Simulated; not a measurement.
# CuAsSe: the cost of one run

Computed with an electronic-structure code (DFT PBE, scalar-relativistic, plane waves, PAW, unless a step's input says otherwise).

### 1 The structure to begin with

Symmetry: Pnma, No. 62, orthorhombic system. Conventional cell: a = 11.742 Å, b = 3.934 Å, c = 5.567 Å, α = 90.00°, β = 90.00°, γ = 90.00°. Cu (site symmetry m) has 1 As at 2.34 Å and 3 Se at 2.40 Å as nearest neighbours. As (site symmetry m) is surrounded by 1 Cu at 2.34 Å and 1 Se at 2.42 Å and 2 As at 2.54 Å. Se (site symmetry m) is surrounded by 3 Cu at 2.40 Å and 1 As at 2.42 Å.

Coordinates:

```cif
data_structure
_symmetry_space_group_name_H-M 'Pnma'
_symmetry_Int_Tables_number 62
_cell_length_a 11.7417
_cell_length_b 3.9342
_cell_length_c 5.5672
_cell_angle_alpha 90.000
_cell_angle_beta 90.000
_cell_angle_gamma 90.000
_cell_volume 257.17
loop_
_atom_site_label
_atom_site_type_symbol
_atom_site_symmetry_multiplicity
_atom_site_Wyckoff_symbol
_atom_site_fract_x
_atom_site_fract_y
_atom_site_fract_z
_atom_site_occupancy
Cu1 Cu 4 c 0.83216 0.25000 0.08820 1
As1 As 4 c 0.98456 0.25000 0.35978 1
Se1 Se 4 c 0.66712 0.25000 0.34229 1
```

The structure comes from the Materials Project (structure only).

### 2 A distortion that keeps the symmetry

The change: strain xx, yy, zz, yz, xz, xy = +4.8, +4.6, +3.2, +0.0, +0.0, +0.0 %; atoms moved by 0.25 Å root mean square, at most 0.35 Å.

Input file input.yaml:

```yaml
crystal:
  lattice:
    - [12.3034331235, 0.0, 0.0]
    - [0.0, 4.1156444432, 0.0]
    - [0.0, 0.0, 5.7452623958]
  atoms:
    - { symbol: Cu, position: [0.8254433395, 0.25, 0.0798669688] }
    - { symbol: Cu, position: [0.1745566605, 0.75, 0.9201330312] }
    - { symbol: Cu, position: [0.6745566605, 0.75, 0.5798669688] }
    - { symbol: Cu, position: [0.3254433395, 0.25, 0.4201330312] }
    - { symbol: As, position: [1.0089958355, 0.25, 0.3227975101] }
    - { symbol: As, position: [-0.0089958355, 0.75, 0.6772024899] }
    - { symbol: As, position: [0.4910041645, 0.75, 0.8227975101] }
    - { symbol: As, position: [0.5089958355, 0.25, 0.1772024899] }
    - { symbol: Se, position: [0.680828143, 0.25, 0.3119662397] }
    - { symbol: Se, position: [0.319171857, 0.75, 0.6880337603] }
    - { symbol: Se, position: [0.819171857, 0.75, 0.8119662397] }
    - { symbol: Se, position: [0.180828143, 0.25, 0.1880337603] }
basis:
  ecutwfc: 420
kpoints:
  mp_grid: { grid: [4, 10, 6] }
hamiltonian:
  xc: pbe
scf:
  occupations: { method: gaussian, width: 0.1 }
output:
  forces: true
  stress: true
  eigenvalues: true
```

**Question.** How long does this run take on 2 threads of an x86-64 CPU, shared host, and how much memory does it need?

About 29 s, with a peak of 1.8 GiB.
